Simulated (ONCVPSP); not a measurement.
# An ONCV potential for zinc, from input to tests

Aim: build the potential from the settings below, then test how well it stands in for the atom: other configurations, scattering, ghost states and the plane-wave cutoff that it needs.

The numbers are computed with ONCVPSP 4.0.1 (PW91, scalar-relativistic, spin-unpolarised reference atom).

## Step 1: Starting point

Typed settings, in words:

```
element                 : zinc (Zn, Z = 30)
type                    : optimised norm-conserving Vanderbilt (ONCV)
frozen core             : [Ar]
valence charge          : 12
reference configuration : 3d10 4s1.5 4p0.5
partial waves           : 4s: rc 2.30 bohr, ncon 5, nbas 9, qcut 3.1 1/bohr, 2 projectors, debl 3 Ha; 4p: rc 2.40 bohr, ncon 5, nbas 9, qcut 3.1 1/bohr, 2 projectors, debl 3.3 Ha; 3d: rc 1.40 bohr, ncon 4, nbas 8, qcut 12.6 1/bohr, local
local potential         : the d channel
core correction         : not asked for
```

An earlier all-electron run gives the scale for the radii.

All-electron outer shells of the reference configuration (PW91, scalar-relativistic, ld1.x):

```
shell  level (eV)  outermost node (bohr)  outermost maximum (bohr)
   3s     -130.43                   0.28                      0.59
   3p      -84.66                   0.25                      0.59
   3d      -11.40                      –                      0.57
   4s       -6.82                   0.85                      2.06
   4p       -1.69                   0.92                      2.96
```

## Step 2: Generation

File Zn.dat:

```
# ATOM AND REFERENCE CONFIGURATION
# atsym  z   nc   nv     iexc    psfile
  Zn 30.00    5    3  -109134      upf
#
#   n    l    f
    1    0    2.00
    2    0    2.00
    2    1    6.00
    3    0    2.00
    3    1    6.00
    3    2   10.00
    4    0    1.50
    4    1    0.50
#
# PSEUDOPOTENTIAL AND OPTIMIZATION
# lmax
    2
#
#   l,   rc,      ep,       ncon, nbas, qcut
    0    2.30    0.00    5    9    3.10
    1    2.40    0.00    5    9    3.10
    2    1.40    0.00    4    8   12.60
#
# LOCAL POTENTIAL
# lloc, lpopt,  rc(5),   dvloc0
    2    5    1.40    0.00
#
# VANDERBILT-KLEINMAN-BYLANDER PROJECTORs
# l, nproj, debl
    0    2    3.00
    1    2    3.30
    2    0    3.10
#
# MODEL CORE CHARGE
# icmod, fcfact, rcfact
    0    0.00    0.00
#
# LOG DERIVATIVE ANALYSIS
# epsh1, epsh2, depsh
   -2.00    5.00    0.02
#
# OUTPUT GRID
# rlmax, drl
    6.00    0.01
#
# TEST CONFIGURATIONS
# ncnf
    4
# nvcnf
#   n    l    f
    3
    3    2   10.00
    4    0    2.00
    4    1    0.00
#
    3
    3    2   10.00
    4    0    1.00
    4    1    0.00
#
    3
    3    2   10.00
    4    0    0.00
    4    1    0.00
#
    3
    3    2   10.00
    4    0    1.50
    4    1    0.00
#
```

Command:

```
$ oncvpsp.x < Zn.dat > Zn.out
```

What the program wrote to Zn.out (without the consistency checks and plot data):

```text
ONCVPSP  (Optimized Norm-Conservinng Vanderbilt PSeudopotential)
scalar-relativistic version 4.0.1

#   n    l    f        energy (Ha)
    1    0    2.00    -3.5017933E+02
    2    0    2.00    -4.2619022E+01
    2    1    6.00    -3.6955869E+01
    3    0    2.00    -4.7932024E+00
    3    1    6.00    -3.1110932E+00
    3    2   10.00    -4.1894766E-01
    4    0    1.50    -2.5077618E-01
    4    1    0.50    -6.2109352E-02

Reference configufation results
  iterations    45
  all-electron total energy (Ha)   -1.79635645D+03

Begin loop to  construct optimized pseudo wave functions
and semi-local pseudopoentials for all angular momenta

   Wellstate for l =  0  n =  6
     eigenvalue =   2.7492
     asymptotic potential =   3.2492
     half-point radius =  3.5771

Calculating optimized projector #   1

 for l=   0

    Fraction of norm inside rc  0.451750
    Optimizing pswf for qcut=   3.10 a_B^-1,  ecut=   4.82 Ha
    Residual kinetic energy error=  1.86D-03 Ha

    Energy error per electron        Cutoff
         Ha          eV             Ha
         0.01000     0.27211        3.15
         0.00100     0.02721        6.06
         0.00010     0.00272       35.13
         0.00001     0.00027       42.50

Calculating optimized projector #   2

 for l=   0

    Fraction of norm inside rc  0.195882
    Optimizing pswf for qcut=   3.10 a_B^-1,  ecut=   4.82 Ha
    Residual kinetic energy error=  1.53D-01 Ha

    Energy error per electron        Cutoff
         Ha          eV             Ha
         0.01000     0.27211       11.71
         0.00100     0.02721       44.23
         0.00010     0.00272       53.74
         0.00001     0.00027       59.26

   Wellstate for l =  1  n =  7
     eigenvalue =   3.2379
     asymptotic potential =   3.7379
     half-point radius =  4.5495

Calculating optimized projector #   1

 for l=   1

    Fraction of norm inside rc  0.178885
    Optimizing pswf for qcut=   3.10 a_B^-1,  ecut=   4.80 Ha
    Residual kinetic energy error=  2.73D-04 Ha

    Energy error per electron        Cutoff
         Ha          eV             Ha
         0.01000     0.27211        0.97
         0.00100     0.02721        1.87
         0.00010     0.00272        9.81
         0.00001     0.00027       38.07

Calculating optimized projector #   2

 for l=   1

    Fraction of norm inside rc  0.143474
    Optimizing pswf for qcut=   3.10 a_B^-1,  ecut=   4.80 Ha
    Residual kinetic energy error=  4.21D-02 Ha

    Energy error per electron        Cutoff
         Ha          eV             Ha
         0.01000     0.27211        7.27
         0.00100     0.02721       24.95
         0.00010     0.00272       50.34
         0.00001     0.00027       57.55

Calculating optimized projector #   1

 for l=   2

    Fraction of norm inside rc  0.852739
    Optimizing pswf for qcut=  12.61 a_B^-1,  ecut=  79.54 Ha
    Residual kinetic energy error=  4.40D-07 Ha

    Energy error per electron        Cutoff
         Ha          eV             Ha
         0.01000     0.27211       49.46
         0.00100     0.02721       58.29
         0.00010     0.00272       65.43
         0.00001     0.00027       71.10

Construct Vanderbilt / Kleinmman-Bylander projectors

B matrix Hermiticity error, ll=   0
   1   2   -1.3155E-04

  Orthonormal projector coefficients  1.5482E+01  2.0000E+00

B matrix Hermiticity error, ll=   1
   1   2    5.9817E-05

  Orthonormal projector coefficients  9.9713E+00  8.3525E-01

Pseudoatom total energy  -59.522587

Diagnostic tests using Vanderbilt-Kleinman-Bylander pseudopotentials
  1 or more projectors used as specified by nproj input data

   l    rcore       rmatch      e in        delta e   norm test  slope test

   0   2.3080892   2.3781678  -0.2507762  -0.0000008   1.0000179   1.0000259
   0   2.3080892   2.3781678   2.7492238   0.0000424   1.0001368   1.0001368

   1   2.4067914   2.4798668  -0.0621094   0.0000002   1.0000040   1.0000012
   1   2.4067914   2.4798668   3.2378907   0.0000506   1.0000747   1.0000747

   2   1.4048184   1.4474718  -0.4189477  -0.0000024   0.9999967   1.0000100

 Testing for bound ghosts
   n   l    E NL Schr. Eq   E Basis Diag.   E Cutoff

       0                       -3.981785     65.21  WARNING - GHOST(-)
   1   0       -0.250777       -0.248470     65.21

   2   1       -0.062109       -0.044033     67.84

 Testing for highly-localized positive-energy ghosts
       l    <radius>/rc     E Basis Diag.   E Cutoff

       1        0.357405        1.893330     67.84  WARNING - GHOST(+)

Test configuration 0

   n   l     f        eae           eps        diff
   1   0  2.0000 -350.17933248
   2   0  2.0000  -42.61902211
   2   1  6.0000  -36.95586936
   3   0  2.0000   -4.79320243
   3   1  6.0000   -3.11109322
   3   2 10.0000   -0.41894766   -0.41895005   -2.38D-06
   4   0  1.5000   -0.25077618   -0.25077697   -7.94D-07
   4   1  0.5000   -0.06210935   -0.06210918    1.68D-07

    Total energies and differences
      AE_ref= -1.79635645D+03  AE_tst= -1.79635645D+03  dif=  0.00D+00
      PS_ref= -5.95225870D+01  PS_tst= -5.95225870D+01  dif=  1.28D-13
      PSP excitation error= -1.28D-13

Test configuration 1

   n   l     f        eae           eps        diff
   1   0  2.0000 -350.13531762
   2   0  2.0000  -42.57718459
   2   1  6.0000  -36.91388866
   3   0  2.0000   -4.74929969
   3   1  6.0000   -3.06706386
   3   2 10.0000   -0.37577178   -0.37570821    6.36D-05
   4   0  2.0000   -0.22219073   -0.22220947   -1.87D-05

    Total energies and differences
      AE_ref= -1.79635645D+03  AE_tst= -1.79644824D+03  dif= -9.18D-02
      PS_ref= -5.95225870D+01  PS_tst= -5.96143892D+01  dif= -9.18D-02
      PSP excitation error=  1.63D-05

Test configuration 2

   n   l     f        eae           eps        diff
   1   0  2.0000 -350.49302177
   2   0  2.0000  -42.92734784
   2   1  6.0000  -37.26468360
   3   0  2.0000   -5.10540871
   3   1  6.0000   -3.42370084
   3   2 10.0000   -0.73009445   -0.72907473    1.02D-03
   4   0  1.0000   -0.51711113   -0.51698928    1.22D-04

    Total energies and differences
      AE_ref= -1.79635645D+03  AE_tst= -1.79608212D+03  dif=  2.74D-01
      PS_ref= -5.95225870D+01  PS_tst= -5.92482366D+01  dif=  2.74D-01
      PSP excitation error= -1.65D-05

Test configuration 3

psatom: WARNING lschvkbb convergence error n,l,iter=   2   1   5
ea(ii),et,emin,emax -7.336438E-02 -8.070082E-02 -8.070082E-02 -8.070082E-02
run_config: WARNING for fully non-local PS atom, stg. 1
 WARNING no output for configuration 4

Test configuration 4

   n   l     f        eae           eps        diff
   1   0  2.0000 -350.30597767
   2   0  2.0000  -42.74460273
   2   1  6.0000  -37.08157884
   3   0  2.0000   -4.91942880
   3   1  6.0000   -3.23745301
   3   2 10.0000   -0.54527646   -0.54479219    4.84D-04
   4   0  1.5000   -0.36442158   -0.36443780   -1.62D-05

    Total energies and differences
      AE_ref= -1.79635645D+03  AE_tst= -1.79630209D+03  dif=  5.44D-02
      PS_ref= -5.95225870D+01  PS_tst= -5.94682160D+01  dif=  5.44D-02
      PSP excitation error= -1.01D-05
```

Run time: 2.9 s. Hardware: 1 thread, shared host.

All-electron and pseudo partial waves u(r) = r·R(r), from the program's wave files:

| r (bohr) | 4s AE | 4s PS |
| --- | --- | --- |
| 0.120 | 0.1489 | 0.0232 |
| 0.240 | 0.0623 | 0.0466 |
| 0.360 | -0.1741 | 0.0720 |
| 0.480 | -0.2819 | 0.1025 |
| 0.600 | -0.2534 | 0.1407 |
| 0.720 | -0.1456 | 0.1865 |
| 0.840 | -0.0067 | 0.2375 |
| 0.960 | 0.1342 | 0.2909 |
| 1.080 | 0.2627 | 0.3457 |
| 1.200 | 0.3727 | 0.4024 |
| 1.320 | 0.4627 | 0.4614 |
| 1.440 | 0.5336 | 0.5201 |
| 1.560 | 0.5870 | 0.5738 |
| 1.680 | 0.6253 | 0.6172 |
| 1.800 | 0.6506 | 0.6472 |
| 1.920 | 0.6650 | 0.6641 |
| 2.040 | 0.6702 | 0.6701 |
| 2.160 | 0.6681 | 0.6681 |
| 2.280 | 0.6599 | 0.6599 |
| 2.400 | 0.6468 | 0.6468 |
| 2.520 | 0.6300 | 0.6300 |
| 2.640 | 0.6103 | 0.6103 |
| 2.760 | 0.5884 | 0.5884 |
| 2.880 | 0.5649 | 0.5649 |
| 3.000 | 0.5404 | 0.5404 |
| 3.120 | 0.5153 | 0.5153 |

## Step 3: Transferability, from the output's test configurations

1 test gave no usable energy difference (3d10 4s0 4p0).

The tests as a table, with energies relative to 3d10 4s1.5 4p0.5.

```tsv
valence configuration	charge	ΔE all-electron (eV)	error AE − PS (meV)
3d10 4s2 4p0	0	-2.498	+0.4
3d10 4s1 4p0	+1	7.465	-0.4
3d10 4s1.5 4p0	+0.5	1.479	-0.3
```

## Step 4: Logarithmic derivatives

Taken from the files of the generation run. The phase is arctan(r·R′/R) of the radial function R, unwrapped, with energies in Ha. A pole is an energy at which the radial function vanishes at the test radius. The pseudo phase is shifted by a multiple of π to meet the all-electron one at the reference energy. Levels narrower than the energy grid can be missing from the poles. The last column is the largest difference on the grid between −0.5 and +0.5 Ha.

| channel | radius (bohr) | reference (Ha) | poles AE | poles PS | window around the reference with phases within 0.05 rad (Ha) | largest difference near zero (rad) |
| --- | --- | --- | --- | --- | --- | --- |
| s | 2.34 | -0.25 | 0.78 | 0.78 | the whole range | 0.000 |
| p | 2.44 | -0.06 | 1.19 | 1.17, 1.90 | below 1.7 | 0.002 |
| d | 1.42 | -0.42 | 0.09 | 0.14 | -0.8 to 0.5 | 0.037 |

Phases (rad) along the scan:

| E (Ha) | d AE | d PS | p AE | p PS |
| --- | --- | --- | --- | --- |
| -1.98 | 0.993 | 1.034 | 1.290 | 1.288 |
| -1.62 | 0.849 | 0.904 | 1.245 | 1.243 |
| -1.26 | 0.555 | 0.633 | 1.173 | 1.171 |
| -0.90 | -0.140 | -0.068 | 1.043 | 1.041 |
| -0.54 | -1.000 | -0.996 | 0.734 | 0.732 |
| -0.18 | -1.411 | -1.404 | -0.154 | -0.154 |
| 0.18 | -1.611 | -1.586 | -1.039 | -1.039 |
| 0.54 | -1.743 | -1.694 | -1.352 | -1.354 |
| 0.90 | -1.855 | -1.775 | -1.494 | -1.498 |
| 1.26 | -1.971 | -1.846 | -1.586 | -1.593 |
| 1.62 | -2.114 | -1.918 | -1.666 | -1.687 |
| 1.98 | -2.313 | -1.997 | -1.760 | -4.851 |
| 2.34 | -2.612 | -2.093 | -1.920 | -5.045 |
| 2.70 | -3.043 | -2.218 | -2.368 | -5.496 |
| 3.06 | -3.513 | -2.388 | -3.692 | -6.832 |
| 3.42 | -3.873 | -2.626 | -4.296 | -7.438 |
| 3.78 | -4.106 | -2.947 | -4.477 | -7.618 |
| 4.14 | -4.257 | -3.318 | -4.563 | -7.704 |
| 4.50 | -4.359 | -3.656 | -4.615 | -7.756 |
| 4.86 | -4.433 | -3.911 | -4.652 | -7.793 |

## Step 5: Plane-wave cutoff and ghosts

From the same output: the cutoffs (Ha) at which the residual kinetic energy of the hardest occupied pseudo-wave falls to 1 and 0.1 mHa per electron are 58 Ha and 65 Ha.

The program's own ghost test: GHOST(-) flagged for s at -108.3 eV; GHOST(+) flagged for p at 51.5 eV.

Cutoff (Ha) at which the first wave of each channel reaches a given error (Ha per electron):

| error | s | p | d |
| --- | --- | --- | --- |
| 1.0e-02 | 3.2 | 1.0 | 49.5 |
| 3.2e-03 | 4.3 | 1.4 | 54.1 |
| 1.0e-03 | 6.1 | 1.9 | 58.3 |
| 3.2e-04 | 19.7 | 4.6 | 62.1 |
| 1.0e-04 | 35.1 | 9.8 | 65.4 |
| 3.2e-05 | 39.6 | 23.9 | 68.2 |
| 1.0e-05 | 42.5 | 38.1 | 71.1 |

## Step 6: Summary of results

```
                                                quantity                                         value
  cutoffs for 1 and 0.1 mHa per electron, occupied waves                               58 Ha and 65 Ha
                                            bound ghosts                               s at -108.35 eV
                                          GHOST(+) flags                                    p at 52 eV
                            largest test error (AE − PS)  -0.4 meV, for 3d10 4s1 4p0 (1 test unsolved)
largest phase difference near zero energy, channels read                                     0.037 rad
```

**Reading.** It has a bound ghost (s), a state that the atom doesn't have, and that rules the file out. By total energies transferability is very good where solved: the largest error is 0.4 meV on 7.5 eV, for 3d10 4s1 4p0. Atomic tests can pass in spite of a ghost, since they solve only for the levels asked. Of the tests 1 gave no usable energy difference, which is a warning in itself. It counts as hard, with 58 Ha needed at the looser tolerance. At the looser tolerance the 3d wave is the slowest; 4s needs 6 Ha. Near zero energy the largest phase difference among the channels read is 0.04 rad, in the d channel. The program also flags highly localised states, GHOST(+) (p).
